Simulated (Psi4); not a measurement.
# DSD-PBEP86/aug-cc-pVDZ (density fitting for correlation) run of GeH3F (fluorogermane)

What is the vertical ionisation energy of GeH3F (fluorogermane) at DSD-PBEP86/aug-cc-pVDZ (density fitting for correlation)? 

Program for the calculation: Psi4 1.11.

## Step 1: The molecule

GeH3F has 5 atoms, charge 0, and is taken as a singlet. As SMILES, `[F][GeH3]`. The shape is that of a PBE0-D4/def2-TZVP optimisation.

Bond lengths: F1–Ge2 1.742 Å, Ge2–H3 1.533 Å, Ge2–H4 1.533 Å, Ge2–H5 1.533 Å. Angles: F1–Ge2–H3 106.2°, F1–Ge2–H4 106.2°, F1–Ge2–H5 106.3°, H3–Ge2–H4 112.5°, H3–Ge2–H5 112.5°, H4–Ge2–H5 112.5°.

## Step 2: The energy at DSD-PBEP86/aug-cc-pVDZ (density fitting for correlation)

run.py reads:

```python
import psi4

psi4.set_memory(1600000000)
psi4.set_num_threads(1)
psi4.core.set_output_file('output.dat', False)

geom = psi4.geometry("""
0 1
F
Ge 1 1.741819
H 2 1.53326 1 106.24363
H 2 1.533294 3 112.48351 1 -115.84289
H 2 1.533254 3 112.49439 4 -128.29267
symmetry c1
""")

psi4.set_options({
    'basis': 'aug-cc-pVDZ',
    'reference': 'rks',
    'puream': True,
    'e_convergence': 1e-09,
    'd_convergence': 1e-08,
    'scf_type': 'pk',
    'dft_radial_points': 99,
    'dft_spherical_points': 590,
    'num_frozen_docc': 10,
})

E, wfn = psi4.energy("DSD-PBEP86", molecule=geom, return_wfn=True)
print('E =', round(E, 9))
```

Run with:

```sh
$ python run.py
```

output.dat:

```text
[...]
  Running in c1 symmetry.
[...]
  Nuclear repulsion =  126.699041272577276
[...]
  Multiplicity = 1
[...]
  Nalpha       = 22
  Nbeta        = 22
[...]
    Number of basis functions: 86
[...]
   @RKS iter   1: -2176.81878219165765   -3.51985e+00   1.36555e-02 ADIIS/DIIS
[...]
   @RKS iter  10: -2177.43926414728867   -1.31877e-11   2.98717e-09 DIIS
[...]
    Orbital Energies [Eh]
    ---------------------
    Doubly Occupied:
       1A   -403.052429     2A    -51.399003     3A    -45.631981
       4A    -45.631306     5A    -45.631305     6A    -25.711628
       7A     -6.913631     8A     -4.956651     9A     -4.953643
      10A     -4.953642    11A     -1.557332    12A     -1.543259
      13A     -1.543258    14A     -1.538920    15A     -1.538919
      16A     -1.399028    17A     -0.705787    18A     -0.557196
      19A     -0.557194    20A     -0.548733    21A     -0.441870
      22A     -0.441839
[...]
  @RKS Final Energy: -2177.43926414728867
   => Energetics <=
    Nuclear Repulsion Energy =            126.6990412725772757
    One-Electron Energy =               -3287.8120100840214945
    Two-Electron Energy =                1009.3628816494106104
    DFT Exchange-Correlation Energy =     -25.6891769852549068
    Empirical Dispersion Energy =           0.0000000000000000
    VV10 Nonlocal Energy =                  0.0000000000000000
    Total Energy =                      -2177.4392641472886680
[...]
 Multipole Moments:
 ------------------------------------------------------------------------------------
     Multipole            Electronic (a.u.)      Nuclear  (a.u.)        Total (a.u.)
 ------------------------------------------------------------------------------------
 L = 1.  Multiply by 2.5417464519 to convert [e a0] to [Debye]
 Dipole X            :         -0.0005562            0.0003718           -0.0001844
 Dipole Y            :          0.0004404           -0.0003010            0.0001394
 Dipole Z            :          0.5685682            0.3625582            0.9311264
 Magnitude           :                                                    0.9311264
[...]
```

On the terminal:

```text
E = -2177.619947292
```


## Step 3: The doublet cation

input.inp reads:

```
memory 1.6 GB

molecule system {
  1 2
  F
  Ge 1 1.741819
  H 2 1.53326 1 106.24363
  H 2 1.533294 3 112.48351 1 -115.84289
  H 2 1.533254 3 112.49439 4 -128.29267
  symmetry c1
  no_reorient
  no_com
}

set {
  basis                aug-cc-pVDZ
  reference            uks
  puream               true
  e_convergence        1e-09
  d_convergence        1e-08
  scf_type             pk
  dft_radial_points    99
  dft_spherical_points 590
  num_frozen_docc      10
  maxiter              100
}

e, wfn = energy('dsd-pbep86', return_wfn=True)
```

Run with:

```sh
$ psi4 -i input.inp -o input.out -n 1
```

input.out:

```text
[...]
  Running in c1 symmetry.
[...]
  Nuclear repulsion =  126.699041272577276
[...]
  Multiplicity = 2
[...]
  Nalpha       = 22
  Nbeta        = 21
[...]
    Number of basis functions: 86
[...]
   @UKS iter   1: -2176.45360227884839   -3.15467e+00   1.31430e-02 ADIIS/DIIS
[...]
   @UKS iter  28: -2176.98222785677262   -2.72848e-12   5.53045e-09 DIIS
[...]
   @S^2 Observed:                7.903298545E-01
[...]
    Orbital Energies [Eh]
    ---------------------
    Alpha Occupied:
       1A   -403.356617     2A    -51.702862     3A    -45.937057
       4A    -45.935266     5A    -45.934236     6A    -25.986885
       7A     -7.216753     8A     -5.263417     9A     -5.256766
      10A     -5.253004    11A     -1.857728    12A     -1.850791
      13A     -1.843930    14A     -1.843379    15A     -1.839348
      16A     -1.667589    17A     -1.014576    18A     -0.853291
      19A     -0.830932    20A     -0.810888    21A     -0.790064
      22A     -0.711318
    Alpha Virtual:
      23A     -0.186814    24A     -0.160506    25A     -0.130105
[...]
  @UKS Final Energy: -2176.98222785677262
   => Energetics <=
    Nuclear Repulsion Energy =            126.6990412725772757
    One-Electron Energy =               -3274.9306050834875350
    Two-Electron Energy =                 996.8358995745124957
    DFT Exchange-Correlation Energy =     -25.5865636203747115
    Empirical Dispersion Energy =           0.0000000000000000
    VV10 Nonlocal Energy =                  0.0000000000000000
    Total Energy =                      -2176.9822278567726244
  UHF NO Occupations:
  HONO-2 :   20  A 1.9977080
  HONO-1 :   21  A 1.9823647
[...]
 Multipole Moments:
 ------------------------------------------------------------------------------------
     Multipole            Electronic (a.u.)      Nuclear  (a.u.)        Total (a.u.)
 ------------------------------------------------------------------------------------
 L = 1.  Multiply by 2.5417464519 to convert [e a0] to [Debye]
 Dipole X            :          0.4192717            0.0003718            0.4196435
 Dipole Y            :         -0.2434823           -0.0003010           -0.2437833
 Dipole Z            :          1.3080672            0.3625582            1.6706254
 Magnitude           :                                                    1.7396897
[...]
```


## Step 4: What came out

Level: DSD-PBEP86/aug-cc-pVDZ (density fitting for correlation), 10 core orbitals frozen.

| quantity | value |
| --- | --- |
| singlet GeH3F: total energy | -2177.61995 Eh |
| singlet GeH3F: HOMO energy (SCF part's orbitals) | -12.02 eV |
| singlet GeH3F: LUMO energy (SCF part's orbitals) | 0.61 eV |
| singlet GeH3F: HOMO–LUMO gap (SCF part's orbitals) | 12.63 eV |
| doublet cation: total energy | -2177.15852 Eh |
| doublet cation: HOMO energy (SCF part's orbitals) (highest over α and β) | -18.58 eV |
| doublet cation: LUMO energy (SCF part's orbitals) (lowest over α and β) | -12.84 eV |
| doublet cation: ⟨S²⟩ | 0.790 |
| vertical ionisation energy (to the doublet cation) | 12.556 eV |

What this shows: Removing an electron at fixed nuclei costs 12.56 eV (1211 kJ/mol). −ε(HOMO) before ionisation, 12.02 eV, is 0.53 eV below this ionisation energy.

Timing: of two timed runs behind this (inputs of 5 atoms), the shorter needed 33 s of wall time and the longer 61 s, on one thread of Intel Xeon Platinum 8259CL (Skylake/Cascade Lake). The hosts were shared with other jobs, which can slow a run.
